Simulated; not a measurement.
# MgSe (zincblende type): Wannier functions and tight-binding models

Aim: build maximally localised Wannier functions for MgSe (zincblende type) from several sets of trial orbitals, and check spreads and centres, and how well the models interpolate the bands. The runs, in order: PBE, anion s p, 6×6×6; PBE, anion s p, 4×4×4; PBE, anion p, 6×6×6; PBE, all s p, disentangled, 6×6×6; PBE, cation s and anion p, disentangled, 6×6×6; r2SCAN, anion s p, 6×6×6; r2SCAN, cation s and anion p, disentangled, 6×6×6; r2SCAN, all s p, disentangled, 6×6×6; HSE06, anion s p, 6×6×6; HSE06, all s p, disentangled, 6×6×6 (level, trial orbitals, Wannier mesh).

Program: an electronic-structure code. Level of theory: plane waves, PAW. These are calculated values, not measurements.

1 further run of the same task is left out (it didn't finish). Runs told in other sessions of the task aren't counted.

## 1. Starting point

The structure is cubic, space group F-43m (No. 216). Conventional cell: a = 5.947 Å, b = 5.947 Å, c = 5.947 Å, α = 90.00°, β = 90.00°, γ = 90.00°. Mg (site symmetry -43m) has 4 Se at 2.58 Å in its first shell of neighbours. Se (site symmetry -43m) has 4 Mg at 2.58 Å in its first shell of neighbours.

As a file:

```cif
data_structure
_symmetry_space_group_name_H-M 'P 1'
_symmetry_Int_Tables_number 1
_cell_length_a 4.2052
_cell_length_b 4.2052
_cell_length_c 4.2052
_cell_angle_alpha 60.000
_cell_angle_beta 60.000
_cell_angle_gamma 60.000
_cell_volume 52.58
loop_
_atom_site_label
_atom_site_type_symbol
_atom_site_fract_x
_atom_site_fract_y
_atom_site_fract_z
_atom_site_occupancy
Mg1 Mg 0.00000 0.00000 0.00000 1
Se1 Se 0.25000 0.25000 0.25000 1
```

The cell was relaxed beforehand with r2SCAN; those runs aren't shown.

## 2. PBE, anion s p, 6×6×6

input.yaml

```yaml
crystal:
  lattice:
    - [0.0, 2.9735414851, 2.9735414851]
    - [2.9735414851, 0.0, 2.9735414851]
    - [2.9735414851, 2.9735414851, 0.0]
  atoms:
    - { symbol: Mg, position: [0.0, 0.0, 0.0] }
    - { symbol: Se, position: [0.25, 0.25, 0.25] }
kpoints:
  mp_grid: { grid: [6, 6, 6] }
  band_path:
    path:
      - [[0.0, 0.0, 0.0], [-0.5, -0.5, -5.254172939425e-17], [-0.375, -0.375, 0.25]]
      - [[-0.375, 2.091938835361e-17, 0.375], [0.0, 0.0, 0.0], [-6.246681166352e-17, 8.212181257888e-18, 0.5], [-0.5, -0.25, 0.25], [-0.5, -0.5, -5.254172939425e-17]]
    npoints: 10
hamiltonian:
  xc: pbe
scf:
  occupations: { method: fixed }
  n_extra_bands: 6
output:
  forces: false
  stress: false
  eigenvalues: true
  wannier:
    kmesh: [6, 6, 6]
    projections: [{ species: Se, l: s, shell: 4 }, { species: Se, l: p, shell: 4 }]
    minimise: true
    write_hr: true
    conv_tol: 1.0e-08
    max_iter: 3000
  write_density: true
  write_potential: true
  elf: true
  volumetric_format: npy
```

Launch:

```console
> dft run input.yaml --threads 4 --pin off --max-ram 3686MiB --backend cpu --events-out ev --progress --plain --runs-dir out
```

Log:

```text
Warning: RAYON_NUM_THREADS=4 ignored (pool sized by the plan → 4); use --threads N
scf.n_extra_bands = 6 over 13 filled bands (N_el = 26.0): the run solves 19 bands
Engine: dft, aarch64-unknown-linux-gnu
Pseudopotentials: kind: paw
Pseudopotential: Mg, paw, valence charge 10, recommended cutoff 420 eV (normal), Mg.paw
Pseudopotential: Se, paw, valence charge 16, recommended cutoff 420 eV (normal), Se.paw
Functional definition: PBE
  parameter kappa = 0.804
  parameter beta = 0.06672455060314922
  exchange = pbe_x(kappa = kappa, mu = beta*pi^2/3)
  correlation = pbe_c(beta = beta)
Crystal: 2 atoms, lattice volume = 52.584 Å³
Basis set: ecut = 420 eV, 965 PW (Γ)
Bands: 19, of which v1, the nominal top of the filled ones, is band 13 counted from 1 (12 counted from 0)
Symmetry: 24 space group operations
Space group: F-43m (ITA 216), of the structure as read, at distance tolerance 3.7e-5 Å
k-points: 16 of 216 (time reversal used)
Non-local potential: Mg, projectors of the file, l = 0: 3, l = 1: 2, l = 2: 1
Non-local potential: Se, projectors of the file, l = 0: 2, l = 1: 2, l = 2: 3, l = 3: 1
PAW form: soft (Blöchl's): semilocal exchange-correlation on the pseudo side does not see the compensation charge
PAW one-centre angular grid: Mg, 110 points (default); XC on 64 Gauss nodes
PAW one-centre angular grid: Se, 590 points (default); XC on 64 Gauss nodes
Initial density: superposition of atomic densities (neutral atoms: chi_scale 0, normalization atom), corrected by the library's trained network
Initial wavefunctions: pseudopotential atomic-orbital guess
Functional: x = pbe(κ = 0.804, μ = 0.2195149727645171), c = pbe(β = 0.06672455060314922)
SCF iter   1: F=—  HF=-7395.387581 eV  |F-HF|=—  |Δ(HF+E_count)|=         —  Δρ=5.46e-4  dr2=1.69e-4  ethr=1.77e-3  ⟨swp⟩=5.0  Hψ=1279  notcnv=0  defer=60
preconditioner: auto → none  [insulator: Δε(μ)=2.640 eV  Ē_g=12.049 eV  n_scr=14 (ndim 8)  ℏωp=14.5 eV  f_vac=0.120  ε∞_Penn≈2.4]
SCF iter   2: F=—  HF=-7395.386990 eV  |F-HF|=—  |Δ(HF+E_count)|=   5.91e-4  Δρ=2.90e-4  dr2=4.50e-5  ethr=6.49e-7  ⟨swp⟩=2.8  Hψ=700  notcnv=0  defer=60
SCF iter   3: F=—  HF=-7395.386969 eV  |F-HF|=—  |Δ(HF+E_count)|=   2.13e-5  Δρ=1.35e-4  dr2=3.85e-6  ethr=1.73e-7  ⟨swp⟩=2.0  Hψ=506  notcnv=0  defer=60
SCF iter   4: F=—  HF=-7395.386970 eV  |F-HF|=—  |Δ(HF+E_count)|=   7.97e-7  Δρ=5.56e-5  dr2=9.16e-7  ethr=1.48e-8  ⟨swp⟩=2.0  Hψ=472  notcnv=0  defer=60
iter 5 did not close the SCF: its close was put off for the readings that it lacked (scf_convergence_deferred on its scf_iter line)
SCF iter   5: F=-7395.386971 eV  HF=-7395.386971 eV  |F-HF|=9.55e-9  |Δ(HF+E_count)|=   1.31e-6  Δρ=8.43e-6  dr2=3.18e-8  ethr=3.52e-9  ⟨swp⟩=2.8  Hψ=469  notcnv=0  defer=60
SCF iter   6: F=-7395.386971 eV  HF=-7395.386971 eV  |F-HF|=2.04e-9  |Δ(HF+E_count)|=   3.48e-8  Δρ=2.61e-6  dr2=2.69e-9  ethr=1.22e-10  ⟨swp⟩=5.8  Hψ=1334  notcnv=0
SCF 1 converged in 6 iterations: F = -7395.386971 eV  dr2 = 2.69e-9
NSCF: frozen V_eff on 62 k-points
NSCF: frozen V_eff on 19 k-points
the Wannier pass solved 19 of the 216 points of its mesh, and has the states at the others by symmetry: states obtained by the crystal's operations at points that were solved too leave a residual of 2.45e-13 eV (read by the count's bands and the next), within 6.67e-6 eV
SCF converged after 6 iterations
Free energy (F): -7395.386971 eV
Harris-Foulkes:  -7395.386971 eV  (|F-HF|=2.04e-9)
Internal energy: -7395.386971 eV  (E = F + TS)
E sigma→0 (E₀):  -7395.386971 eV
Fermi energy:    4.164032 eV
--- Per-component energies (eV) ---
  E_band       = -772.984428
  E_kinetic    = 195.791574
  E_local      = -4409.093966  (includes V_loc(G=0)·N_el)
  E_nonlocal   = -501.257640
  E_hartree    = 1943.177570
  E_xc         = -134.101888
  E_vxc        = -136.753271  (∫ρ·V_xc dr)
  E_paw        = -2203.193714  (= ΣΔE_a)
  E_vpaw       = 191.976477  (= ΣTr[D̂ρ^β])
  E_aug_tail   = -0.000583  (compensation charges beyond the density's cutoff)
  E_ewald      = -2286.708323
  E_smearing   = -0.000000  (= −TS)
  E_closure    = -0.000000  (closes the sum)
  Σ components = -7395.386971   (vs F -7395.386971, Δ=0.00e0)
--- Band table (eV; the first three rows and the last of 16) ---
  k-point 0: bands = ["-70.2059", "-41.3462", "-41.3462", "-41.3462", "-41.3419", "-41.3419", "-36.9599", "-36.9599", "-36.9599", "-7.4402", "4.1640", "4.1640", "4.1640", "6.8103", "11.2953", "11.2953", "11.2953", "14.4706", "14.4706"]
  k-point 1: bands = ["-70.2059", "-41.3462", "-41.3462", "-41.3461", "-41.3419", "-41.3419", "-36.9603", "-36.9600", "-36.9600", "-7.3139", "2.9894", "4.0634", "4.0634", "7.8893", "11.1011", "11.5499", "11.5499", "13.7780", "13.7780"]
  k-point 2: bands = ["-70.2059", "-41.3461", "-41.3461", "-41.3460", "-41.3418", "-41.3418", "-36.9612", "-36.9601", "-36.9601", "-7.0361", "1.5486", "3.8826", "3.8826", "8.4561", "11.3628", "11.3628", "11.8587", "14.6353", "14.6353"]
  k-point 15: bands = ["-70.2059", "-41.3460", "-41.3459", "-41.3459", "-41.3419", "-41.3418", "-36.9615", "-36.9608", "-36.9606", "-6.6946", "1.5194", "2.5426", "2.8425", "8.7427", "10.2999", "12.6336", "13.0346", "15.6116", "17.1117"]
Wannier search: line search 1 of at most 3000: gauge-dependent spread (as the search counts it) 2.3529329 Å², largest recent change 5.9e-2 Å² and fall left 6.5e-5 Å² against conv_tol 1.0e-8 Å², 0 stops escaped
```

It took 1.6 s on 4 threads of Arm Neoverse V1, shared host; peak memory 0.29 GiB.

wannier.win names the bands that the functions span: 10-13 (counted from 1; 13 are filled).

The head of wannier.spreads.toml:

```toml
omega_i_ang2 = 5.534181207476706
omega_d_ang2 = 0.000312485747871989
omega_od_ang2 = 0.8285547473071518
omega_total_ang2 = 6.36304844053173
least_projectability = 0.933719202261953
b_vectors_match_mmn = true
n_iter = 22
converged = true
rejected_fitted_steps = 1
```

The functions (centres in Å, on-site energies from the top of the filled bands):

```tsv
n	x	y	z	spread (Å²)	on-site (eV)	nearest atoms	distance (Å)
1	1.119	1.854	1.854	1.591	-3.835	Se2	0.64
2	1.854	1.119	1.854	1.591	-3.835	Se2	0.64
3	1.119	1.119	1.119	1.591	-3.835	Se2	0.64
4	1.854	1.854	1.119	1.591	-3.835	Se2	0.64
```

The largest hoppings ⟨m, 0|H|n, R⟩, one of each Hermitian pair (signs follow the phases of the functions):

```tsv
m	n	R	distance (Å)	t (eV)
1	2	0 0 0	1.04	-2.402
2	3	0 0 0	1.04	-2.402
2	4	0 0 0	1.04	-2.402
1	3	0 0 0	1.04	-2.402
1	4	0 0 0	1.04	-2.402
3	4	0 0 0	1.04	-2.402
4	3	0 0 1	3.17	-0.361
2	3	0 1 0	3.17	-0.361
```

Interpolated bands at the corners of the path, eV from the top of the filled bands:

```tsv
point	e1	e2	e3	e4
Γ	-11.60	0.00	0.00	0.00
X	-10.86	-2.93	-1.10	-1.10
U	-10.88	-2.62	-1.92	-0.87
K	-10.88	-2.62	-1.92	-0.87
Γ	-11.60	0.00	0.00	0.00
L	-11.05	-3.19	-0.36	-0.36
W	-10.86	-2.46	-1.88	-1.39
X	-10.86	-2.93	-1.10	-1.10
```

Along the path each interpolated band stays within 0.00, 0.04, 0.01, 0.01 eV of the nearest computed level, from the lowest band up.

The maps below are laid out on this run's own conventional cell (a, b, c = 5.947, 5.947, 5.947 Å).

Density in a lattice plane of the grid's cell (edges 5.95 and 5.95 Å, at 0.000 of the third edge), which holds Mg.

Values in e/Å³, 12 rows by 12 columns:
```
 5.46  0.87  0.11  0.08  0.05  0.03  0.02  0.03  0.05  0.08  0.11  0.87
 0.11  0.11  0.12  0.12  0.08  0.05  0.03  0.05  0.08  0.12  0.12  0.11
 0.06  0.08  0.12  0.14  0.12  0.08  0.06  0.08  0.12  0.14  0.12  0.08
 0.03  0.05  0.08  0.12  0.12  0.11  0.11  0.11  0.12  0.12  0.08  0.05
 0.02  0.03  0.05  0.08  0.11  0.87  5.46  0.87  0.11  0.08  0.05  0.03
 0.01  0.02  0.03  0.06  0.11  5.46 31.42  5.46  0.11  0.06  0.03  0.02
 0.02  0.03  0.05  0.08  0.11  0.87  5.46  0.87  0.11  0.08  0.05  0.03
 0.03  0.05  0.08  0.12  0.12  0.11  0.11  0.11  0.12  0.12  0.08  0.05
 0.06  0.08  0.12  0.14  0.12  0.08  0.06  0.08  0.12  0.14  0.12  0.08
 0.11  0.11  0.12  0.12  0.08  0.05  0.03  0.05  0.08  0.12  0.12  0.11
 5.46  0.87  0.11  0.08  0.05  0.03  0.02  0.03  0.05  0.08  0.11  0.87
31.42  5.46  0.11  0.06  0.03  0.02  0.01  0.02  0.03  0.06  0.11  5.46
```
Columns run along the first of these edges and rows up along the second, over one cell in 12 and 12 even steps from the bottom left corner. Atoms in the plane (fractional): Mg at (0.00, 0.00), Mg at (0.50, 0.50).

ELF in the same plane.

Ten even steps from '0' (0.01) to '9' (0.66):
```
455102211000000011220155
541025542100000124552014
000378875310001357887300
013799987531013578999631
124789998742124789998742
013578999731013699987531
001357887300000378875310
000124552014541025542100
000011220155455102211000
000000110264246201100000
000011220155455102211000
000124552014541025542100
001357887300000378875310
013578999631013799987531
124789998742124789998742
013699987531013578999731
000378875310001357887300
541025542100000124552014
455102211000000011220155
246201100000000000110264
```
Columns run along the first of these edges and rows up along the second, over one cell in 24 and 20 even steps from the bottom left corner. Atoms in the plane (fractional): Mg at (0.00, 0.00), Mg at (0.50, 0.50).

Both are smooth fields of the valence electrons: close to the nuclei they are not physical.

Outside the cores ELF peaks at 0.86 on the Se–Mg line, 1.2 Å from Se.

## 3. PBE, anion s p, 4×4×4

input.yaml: that of step 2 with these lines changed.

```diff
@@ -25,3 +25,3 @@
   wannier:
-    kmesh: [6, 6, 6]
+    kmesh: [4, 4, 4]
     projections: [{ species: Se, l: s, shell: 4 }, { species: Se, l: p, shell: 4 }]
@@ -31,5 +31 @@
     max_iter: 3000
-  write_density: true
-  write_potential: true
-  elf: true
-  volumetric_format: npy
```

Launch:

```console
> dft run input.yaml --threads 4 --pin off --max-ram 3686MiB --backend cpu --events-out ev --progress --plain --runs-dir out
```

Log, shortened:

```text
Warning: RAYON_NUM_THREADS=4 ignored (pool sized by the plan → 4); use --threads N
scf.n_extra_bands = 6 over 13 filled bands (N_el = 26.0): the run solves 19 bands
[...]
[... 4 set-up lines as earlier in the session ...]
[...]
Crystal: 2 atoms, lattice volume = 52.584 Å³
[...]
E sigma→0 (E₀):  -7395.386971 eV
Fermi energy:    4.164032 eV
[...]
--- Band table (eV; the first three rows and the last of 16) ---
  k-point 0: bands = ["-70.2059", "-41.3462", "-41.3462", "-41.3462", "-41.3419", "-41.3419", "-36.9599", "-36.9599", "-36.9599", "-7.4402", "4.1640", "4.1640", "4.1640", "6.8103", "11.2953", "11.2953", "11.2953", "14.4706", "14.4706"]
[...]
Wannier search: line search 1 of at most 3000: gauge-dependent spread (as the search counts it) 2.2898565 Å², largest recent change 3.6e-2 Å² and fall left 6.3e-5 Å² against conv_tol 1.0e-8 Å², 0 stops escaped
```

It took 1.4 s on 4 threads of Arm Neoverse V1, shared host; peak memory 0.26 GiB.

wannier.win names the bands that the functions span: 10-13 (counted from 1; 13 are filled).

The head of wannier.spreads.toml:

```toml
omega_i_ang2 = 5.092104075347926
omega_d_ang2 = 0.0005121832026948529
omega_od_ang2 = 0.8327610336425247
omega_total_ang2 = 5.925377292193145
least_projectability = 0.9400231896368436
b_vectors_match_mmn = true
n_iter = 22
converged = true
rejected_fitted_steps = 0
```

The functions (centres in Å, on-site energies from the top of the filled bands):

```tsv
n	x	y	z	spread (Å²)	on-site (eV)	nearest atoms	distance (Å)
1	1.114	1.860	1.860	1.481	-3.832	Se2	0.65
2	1.860	1.860	1.114	1.481	-3.832	Se2	0.65
3	1.114	1.114	1.114	1.481	-3.832	Se2	0.65
4	1.860	1.114	1.860	1.481	-3.832	Se2	0.65
```

Along the path each interpolated band stays within 0.01, 0.13, 0.08, 0.02 eV of the nearest computed level, from the lowest band up.

## 4. PBE, anion p, 6×6×6

input.yaml: that of step 3 with these lines changed.

```diff
@@ -25,4 +25,4 @@
   wannier:
-    kmesh: [4, 4, 4]
-    projections: [{ species: Se, l: s, shell: 4 }, { species: Se, l: p, shell: 4 }]
+    kmesh: [6, 6, 6]
+    projections: [{ species: Se, l: p, shell: 4 }]
     minimise: true
```

Launch:

```console
> dft run input.yaml --threads 4 --pin off --max-ram 3686MiB --backend cpu --events-out ev --progress --plain --runs-dir out
```

Log, shortened:

```text
Warning: RAYON_NUM_THREADS=4 ignored (pool sized by the plan → 4); use --threads N
scf.n_extra_bands = 6 over 13 filled bands (N_el = 26.0): the run solves 19 bands
[...]
[... 4 set-up lines as earlier in the session ...]
[...]
Crystal: 2 atoms, lattice volume = 52.584 Å³
[...]
E sigma→0 (E₀):  -7395.386971 eV
Fermi energy:    4.164032 eV
[...]
--- Band table (eV; the first three rows and the last of 16) ---
  k-point 0: bands = ["-70.2059", "-41.3462", "-41.3462", "-41.3462", "-41.3419", "-41.3419", "-36.9599", "-36.9599", "-36.9599", "-7.4402", "4.1640", "4.1640", "4.1640", "6.8103", "11.2953", "11.2953", "11.2953", "14.4706", "14.4706"]
[...]
Wannier search: line search 1 of at most 3000: gauge-dependent spread (as the search counts it) 0.1611684 Å², largest recent change 3.5e-3 Å² and fall left 3.8e-7 Å² against conv_tol 1.0e-8 Å², 0 stops escaped
```

Wall time 1.6 s (4 threads of Arm Neoverse V1, shared host); peak memory 0.27 GiB.

wannier.win, as written (k points left out):

```
! dft wannier90 interface
! projections by site (counted from 0) and shell: 1 4P
! states of the run's bands (counted from 1): 11-13
! their least projectability: 0.8964
num_bands = 3
num_wann  = 3
num_iter  = 2000
conv_tol = 1e-8
conv_window = 5
guiding_centres = true
write_hr = true

begin unit_cell_cart
Ang
  0.0  2.9735414851  2.9735414851
  2.9735414851  0.0  2.9735414851
  2.9735414851  2.9735414851  0.0
end unit_cell_cart

begin atoms_frac
Mg  0.0  0.0  0.0
Se  0.25  0.25  0.25
end atoms_frac

mp_grid = 6 6 6
```

wannier.win names the bands that the functions span: 11-13 (counted from 1; 13 are filled).

The head of wannier.spreads.toml:

```toml
omega_i_ang2 = 6.6147349271136875
omega_d_ang2 = 0.0006430453843390777
omega_od_ang2 = 0.08413613196987543
omega_total_ang2 = 6.699514104467902
least_projectability = 0.8963749998350145
b_vectors_match_mmn = true
n_iter = 25
converged = true
rejected_fitted_steps = 1
```

The functions (centres in Å, on-site energies from the top of the filled bands):

```tsv
n	x	y	z	spread (Å²)	on-site (eV)	nearest atoms	distance (Å)
1	1.389	1.437	1.437	2.233	-1.428	Se2	0.12
2	1.537	1.585	1.437	2.233	-1.428	Se2	0.12
3	1.537	1.437	1.585	2.233	-1.428	Se2	0.12
```

The largest hoppings ⟨m, 0|H|n, R⟩, one of each Hermitian pair (signs follow the phases of the functions):

```tsv
m	n	R	distance (Å)	t (eV)
2	2	1 0 -1	4.21	0.379
1	1	1 0 0	4.21	0.379
3	3	1 -1 0	4.21	0.379
3	1	0 1 0	4.00	-0.294
2	1	0 0 1	4.00	0.294
3	2	0 1 -1	4.00	0.294
1	2	0 0 1	4.41	0.193
2	3	0 1 -1	4.41	0.193
1	3	0 1 0	4.41	-0.193
3	3	0 1 -1	4.21	0.189
1	1	0 0 1	4.21	0.189
1	1	0 1 0	4.21	0.189
3	3	0 1 0	4.21	0.189
2	2	0 0 1	4.21	0.189
```

Interpolated bands at the corners of the path, eV from the top of the filled bands:

```tsv
point	e1	e2	e3
Γ	0.00	0.00	0.00
X	-2.93	-1.10	-1.10
U	-2.62	-1.92	-0.87
K	-2.63	-1.92	-0.87
Γ	0.00	0.00	0.00
L	-3.19	-0.36	-0.36
W	-2.46	-1.88	-1.39
X	-2.93	-1.10	-1.10
```

Along the path each interpolated band stays within 0.04, 0.01, 0.01 eV of the nearest computed level, from the lowest band up.

[end of part 1 of 3]
